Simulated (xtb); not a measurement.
**GFN1-xTB run of C3H6BS− (SMILES C#C[BH2-]SC)**

Aim: the vertical ionisation energy of C3H6BS− at GFN1-xTB, from 2 runs. 

The calculation is run with xtb 6.7.1.

4 further runs of the same task are left out: 4 set aside as unsound or not needed.

## Step 1: The molecule

C3H6BS−: 11 atoms, total charge -1, spin state singlet. As SMILES, `C#C[BH2-]SC`. Geometry: relaxed at GFN2-xTB. This is one conformer, not always the lowest.

Bond lengths: C1–C2 1.204 Å, C2–B3 1.557 Å, B3–S4 1.980 Å, S4–C5 1.817 Å, C1–H6 1.058 Å, B3–H7 1.205 Å, B3–H8 1.212 Å, C5–H9 1.089 Å, C5–H10 1.089 Å, C5–H11 1.090 Å. Some angles: C1–C2–B3 177.0°, C2–B3–S4 107.3°, B3–S4–C5 98.2°, C2–C1–H6 178.6°, C2–B3–H7 112.4°, C2–B3–H8 111.8°, S4–B3–H7 105.7°, S4–B3–H8 106.3°, S4–C5–H9 108.7°, S4–C5–H10 109.1°.

## Step 2: Energy and forces at GFN1-xTB

Input file input.inp:

```
$chrg -1
$spin 0
$end
```

Input file mol.xyz:

```xyz
11

C     -1.40488000     1.51302000     1.09678000
C     -0.78963000     0.47895000     1.13413000
B      0.02172000    -0.85003000     1.10150000
S      1.62765000    -0.53276000    -0.01172000
C      0.78637000    -0.09656000    -1.56186000
H     -1.94241000     2.42374000     1.09002000
H      0.43505000    -1.16196000     2.18930000
H     -0.59614000    -1.74097000     0.56032000
H      1.53379000     0.21447000    -2.28984000
H      0.08622000     0.71500000    -1.37031000
H      0.24225000    -0.96288000    -1.93834000
```

Started as:

```sh
xtb mol.xyz --gfn 1 --input input.inp --grad --parallel 1 > out.txt 2> xtb.err
```

Output:

```text
* xtb version 6.7.1
[...]
          :  # basis functions                  38          :
[...]
          :  # electrons                        28          :
[...]
          :  Hamiltonian                  GFN1-xTB          :
[...]
          :  net charge                         -1          :
          :  unpaired electrons                  0          :
[...]
   *** convergence criteria satisfied after 9 iterations ***
[...]
         ::                     SUMMARY                     ::
         :::::::::::::::::::::::::::::::::::::::::::::::::::::
         :: total energy             -14.835276822650 Eh    ::
         :: gradient norm              0.022431103701 Eh/a0 ::
         :: HOMO-LUMO gap              4.634412042461 eV    ::
         ::.................................................::
         :: SCC energy               -15.057784589904 Eh    ::
         :: -> electrostatic           0.112729152617 Eh    ::
         :: repulsion energy           0.226529052876 Eh    ::
         :: dispersion energy         -0.004021285623 Eh    ::
         :: halogen bond corr.         0.000000000000 Eh    ::
         :: add. restraining           0.000000000000 Eh    ::
         :: total charge              -1.000000000000 e     ::
         :::::::::::::::::::::::::::::::::::::::::::::::::::::
[...]
        14        2.0000           -0.1649488              -4.4885 (HOMO)
        15                          0.0053627               0.1459 (LUMO)
[...]
     #   Z sym  total        # sym  WBO       # sym  WBO       # sym  WBO
 ---------------------------------------------------------------------------
     1   6      3.970 --     2      2.869     6      0.985
     2   6      3.906 --     1      2.869     3      0.986
     3   5      3.699 --     2      0.986     7      0.930     8      0.928
                             4      0.817
     4  16      1.925 --     5      0.995     3      0.817
     5   6      3.997 --     9      0.996    11      0.995     4      0.995
                            10      0.992
     6   1      1.000 --     1      0.985
     7   1      0.988 --     3      0.930
     8   1      0.988 --     3      0.928
     9   1      1.024 --     5      0.996
    10   1      1.027 --     5      0.992
    11   1      1.023 --     5      0.995
[...]
          | TOTAL ENERGY              -14.835276822650 Eh   |
          | GRADIENT NORM               0.022431103701 Eh/α |
          | HOMO-LUMO GAP               4.634412042461 eV   |
           -------------------------------------------------
[...]
```

Standard error:

```text
normal termination of xtb
```

Wall time 0.021 s (1 thread of Arm Neoverse V2, shared host).

## Step 3: Doublet neutral C3H6BS

Input file input.xyz:

```xyz
11
C3H6BS
C     -1.40488000     1.51302000     1.09678000
C     -0.78963000     0.47895000     1.13413000
B      0.02172000    -0.85003000     1.10150000
S      1.62765000    -0.53276000    -0.01172000
C      0.78637000    -0.09656000    -1.56186000
H     -1.94241000     2.42374000     1.09002000
H      0.43505000    -1.16196000     2.18930000
H     -0.59614000    -1.74097000     0.56032000
H      1.53379000     0.21447000    -2.28984000
H      0.08622000     0.71500000    -1.37031000
H      0.24225000    -0.96288000    -1.93834000
```

Started as:

```sh
xtb input.xyz --json --gfn 1 --grad --uhf 1 | tee out.txt
```

Output:

```text
* xtb version 6.7.1
[...]
          :  # basis functions                  38          :
[...]
          :  # electrons                        27          :
[...]
          :  Hamiltonian                  GFN1-xTB          :
[...]
          :  net charge                          0          :
          :  unpaired electrons                  1          :
[...]
   *** convergence criteria satisfied after 16 iterations ***
[...]
         ::                     SUMMARY                     ::
         :::::::::::::::::::::::::::::::::::::::::::::::::::::
         :: total energy             -14.540004067101 Eh    ::
         :: gradient norm              0.041698377883 Eh/a0 ::
         :: HOMO-LUMO gap              5.499560026560 eV    ::
         ::.................................................::
         :: SCC energy               -14.762511834355 Eh    ::
         :: -> electrostatic           0.003518915815 Eh    ::
         :: repulsion energy           0.226529052876 Eh    ::
         :: dispersion energy         -0.004021285623 Eh    ::
         :: halogen bond corr.         0.000000000000 Eh    ::
         :: add. restraining           0.000000000000 Eh    ::
         :: total charge               0.000000000000 e     ::
         :::::::::::::::::::::::::::::::::::::::::::::::::::::
[...]
        14        1.0033           -0.4160196             -11.3205 (HOMO)
        15                         -0.2139145              -5.8209 (LUMO)
[...]
     #   Z sym  total        # sym  WBO       # sym  WBO       # sym  WBO
 ---------------------------------------------------------------------------
     1   6      3.978 --     2      2.817     6      0.979     4      0.113
     2   6      3.936 --     1      2.817     3      0.996
     3   5      3.600 --     2      0.996     7      0.901     4      0.883
                             8      0.768
     4  16      2.279 --     5      1.007     3      0.883     8      0.142
                             1      0.113
     5   6      3.980 --     4      1.007     9      0.991    10      0.977
                            11      0.974
     6   1      0.995 --     1      0.979
     7   1      0.998 --     3      0.901
     8   1      0.980 --     3      0.768     4      0.142
     9   1      1.011 --     5      0.991
    10   1      1.014 --     5      0.977
[...]
          | TOTAL ENERGY              -14.540004067101 Eh   |
          | GRADIENT NORM               0.041698377883 Eh/α |
          | HOMO-LUMO GAP               5.499560026560 eV   |
           -------------------------------------------------
[...]
```

Standard error:

```text
normal termination of xtb
```

Run time: 0.021 s. Hardware: 1 thread of Arm Neoverse V2, shared host.

## Step 4: Results

At GFN1-xTB:

| quantity | value |
| --- | --- |
| singlet C3H6BS−: total energy | -14.83528 Eh |
| singlet C3H6BS−: HOMO energy | -4.49 eV |
| singlet C3H6BS−: LUMO energy | 0.15 eV |
| singlet C3H6BS−: HOMO–LUMO gap | 4.63 eV |
| singlet C3H6BS−: dispersion energy | -10.56 kJ/mol |
| singlet C3H6BS−: largest force on an atom | 0.757 eV/Å |
| doublet neutral C3H6BS: total energy | -14.54000 Eh |
| doublet neutral C3H6BS: dipole moment | 2.57 D |
| doublet neutral C3H6BS: HOMO energy (partly filled) | -11.32 eV |
| doublet neutral C3H6BS: LUMO energy | -5.82 eV |
| doublet neutral C3H6BS: dispersion energy | -10.56 kJ/mol |
| doublet neutral C3H6BS: largest force on an atom | 1.328 eV/Å |
| vertical detachment energy (to the doublet neutral) | 8.035 eV |

What this shows: Removing an electron at fixed nuclei costs 8.03 eV (775 kJ/mol). The largest force (singlet C3H6BS−) is 0.76 eV/Å: the shape isn't a stationary point for this species at this level. No empirical shift is applied, and without it xTB methods put this difference several eV too high. Mulliken charges (singlet C3H6BS−) run from -0.30 on S4 to +0.00 on H10. Mulliken charges (doublet neutral C3H6BS) run from -0.08 on C1 to +0.09 on B3.
